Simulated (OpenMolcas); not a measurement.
**A workflow on F**

Aim: a series of 9 runs (ROHF/def2-SVP, CASSCF(7,4)/def2-SVP, CASPT2(7,4)/def2-SVP, CASPT2[IPEA 0](7,4)/def2-SVP, SC-NEVPT2(7,4)/def2-SVP, PC-NEVPT2(7,4)/def2-SVP, MC-PDFT[tPBE](7,4)/def2-SVP, MC-PDFT[ftPBE](7,4)/def2-SVP, and more) of F. 

The results are computed with OpenMolcas 26.06.

70 further runs of the same task are left out: 70 set aside as unsound or not needed.

## (1) The energy at ROHF/def2-SVP (run 1)

step1.input reads:

```
* F Hartree-Fock

&GATEWAY
 BASLIB=$CurrDir
 BASISSET
 F.def2-SVP....
 F1 0.000000 0.000000 0.000000 angstrom
 End of Basis

&SEWARD

&SCF
 UHF
 SPIN=2
 PRORBITALS=1

&RASSCF
 FILEORB=$Project.UnaOrb
 SPIN=2
 NACTEL=1 0 0
 INACTIVE=4
 RAS2=1
 OUTORBITALS=Canonical
 ORBLISTING=Few
```

The basis set def2-SVP is read from a file made from the Basis Set Exchange's data (not shown).

Run with:

```
$ export MOLCAS_MEM=1860
$ pymolcas step1.input > step1.log
```

The log of the run:

```text
--- Start Module: gateway ---
[...]
--- Stop Module: gateway /rc=_RC_ALL_IS_WELL_ ---
[...]
      Basis functions           14
[...]
--- Start Module: scf ---
[...]
       Convergence after   9 Iterations
[...]
::    Total SCF energy                                -99.2840512006
[...]
      Total spin, S                                     0.5012059072
[...]
--- Stop Module: scf /rc=_RC_ALL_IS_WELL_ ---
--- Start Module: rasscf ---
[...]
      Number of active orbitals                  1
[...]
      Spin quantum number                      0.5
[...]
      Active orbitals                            1
[...]
      Number of CSFs                             1
[...]
      Number of root(s) required                 1
[...]
      Convergence after  5 iterations
[...]
      printout of CI-coefficients larger than  0.05 for root  1
      energy=     -99.280473
      conf/sym  1     Coeff  Weight
             1  u   1.00000 1.00000
      Natural orbitals and occupation numbers for root  1
      sym 1:   1.000000
      ************************************************************************************************************************
      *                                                    Final results                                                     *
[...]
::    RASSCF root number  1 Total energy:    -99.28047308
[...]
      Total electronic charge=    9.000000
      Total            charge=   -0.000000
[...]
      Dipole Moment (debye):
      Origin of the operator (angstrom)=    0.0000    0.0000    0.0000
                   X=  2.6250E-17               Y=  3.7852E-16               Z= -1.5499E-16           Total=  4.0987E-16
      Quadrupole Moment (debye*angstrom):
[...]
--- Stop Module: rasscf /rc=_RC_ALL_IS_WELL_ ---
[...]
```

Wall time 2.8 s (1 thread of Intel Xeon Platinum 8259CL at 2.50GHz (Skylake/Cascade Lake), shared host); peak memory 0.37 GiB.

## (2) The F atom: a single-point energy at CASSCF(7,4)/def2-SVP (run 2)

step2.input reads:

```
&GATEWAY
  BasLib=$CurrDir
  BasisSet
  F.def2-SVP....
  F1 0.000000 0.000000 0.000000 angstrom
  End of Basis

&SEWARD

&RASSCF
  FileOrb=$CurrDir/step1.RasOrb
  Spin=2
  Nactel=7 0 0
  Inactive=1
  Ras2=4
  OrbListing=Few
```

The basis set def2-SVP is read from a file made from the Basis Set Exchange's data (not shown).

Run the same way, it converges to -99.28047 Eh (log not shown).

Runs 3 to 5 aren't shown in full; the table further down has their settings and results.

## (3) The F atom: the energy at PC-NEVPT2(7,4)/def2-SVP (run 6)

step6.input reads:

```
* F NEVPT2
>>> EXPORT MOLCAS_PRINT=2

&GATEWAY
  BasLib = $CurrDir
  BasisSet
  F.def2-SVP....
  F1 0.000000 0.000000 0.000000 angstrom
  End of Basis

&SEWARD

&RASSCF
  FileOrb = $CurrDir/step2.RasOrb
  Spin = 2
  Nactel = 7 0 0
  Inactive = 1
  Ras2 = 4
  OrbListing = Few

&CASPT2
  PC-NEVPT2
  Frozen = 1
```

The basis set def2-SVP is read from a file made from the Basis Set Exchange's data (not shown).

Run the same way, it converges to -99.40635 Eh (log not shown).

Runs 7 to 8 aren't shown in full; the table further down has their settings and results.

## (4) The F atom: the energy at MRCI(7,4)/def2-SVP (run 9)

step9.inp reads:

```
>>> EXPORT MOLCAS_PRINT=2

&GATEWAY
 BasLib=$CurrDir
 BasisSet
 F.def2-SVP....
 F1 0.000000 0.000000 0.000000 angstrom
 End of Basis

&SEWARD

&RASSCF
 FileOrb=$CurrDir/step2.RasOrb
 Spin=2
 Nactel=7 0 0
 Inactive=1
 Ras2=4
 OrbListing=Few

&MOTRA
 LumOrb
 Frozen=1

&GUGA
 Electrons=7
 Spin=2
 Inactive=0
 Active=4
 CIAll=1

&MRCI
 SDCI
```

The basis set def2-SVP is read from a file made from the Basis Set Exchange's data (not shown).

Run the same way, it converges to -99.43073 Eh (log not shown).

## (5) All runs side by side

| run | level | active rule | inactive | energy (Eh) | dipole moment (D) of the reference | wall time |
| --- | --- | --- | --- | --- | --- | --- |
| 1 | ROHF/def2-SVP | – | – | -99.280473 | 0.00 | 2.8 s |
| 2 | CASSCF(7,4)/def2-SVP | full valence | 1 | -99.280473 | 0.00 | 2.3 s |
| 3 | CASPT2(7,4)/def2-SVP | full valence | 1 | -99.424959 | 0.00 | 2.4 s |
| 4 | CASPT2[IPEA 0](7,4)/def2-SVP | full valence | 1 | -99.426855 | 0.00 | 2.4 s |
| 5 | SC-NEVPT2(7,4)/def2-SVP | full valence | 1 | -99.406070 | 0.00 | 2.5 s |
| 6 | PC-NEVPT2(7,4)/def2-SVP | full valence | 1 | -99.406346 | 0.00 | 2.3 s |
| 7 | MC-PDFT[tPBE](7,4)/def2-SVP | full valence | 1 | -99.530356 | 0.00 | 2.8 s |
| 8 | MC-PDFT[ftPBE](7,4)/def2-SVP | full valence | 1 | -99.561189 | 0.00 | 2.5 s |
| 9 | MRCI(7,4)/def2-SVP | full valence | 1 | -99.430731 | 0.00 | 2.7 s |

## (6) Results

| quantity | value |
| --- | --- |
| F atom, run 9: total energy | -99.43073 Eh |
| F atom, run 9: dipole moment (CASSCF density) | 0.00 D |

**Reading.** Below the ROHF energy at the same shape and in the same basis (def2-SVP): CASSCF(7,4) +0.0 mEh; CASPT2(7,4) -144.5 mEh; CASPT2[IPEA 0](7,4) -146.4 mEh; SC-NEVPT2(7,4) -125.6 mEh; PC-NEVPT2(7,4) -125.9 mEh; MRCI(7,4) -150.3 mEh. Active-space methods hold only the correlation inside their space unless a perturbation or CI step follows. All runs together took 23 s, the longest 2.8 s.
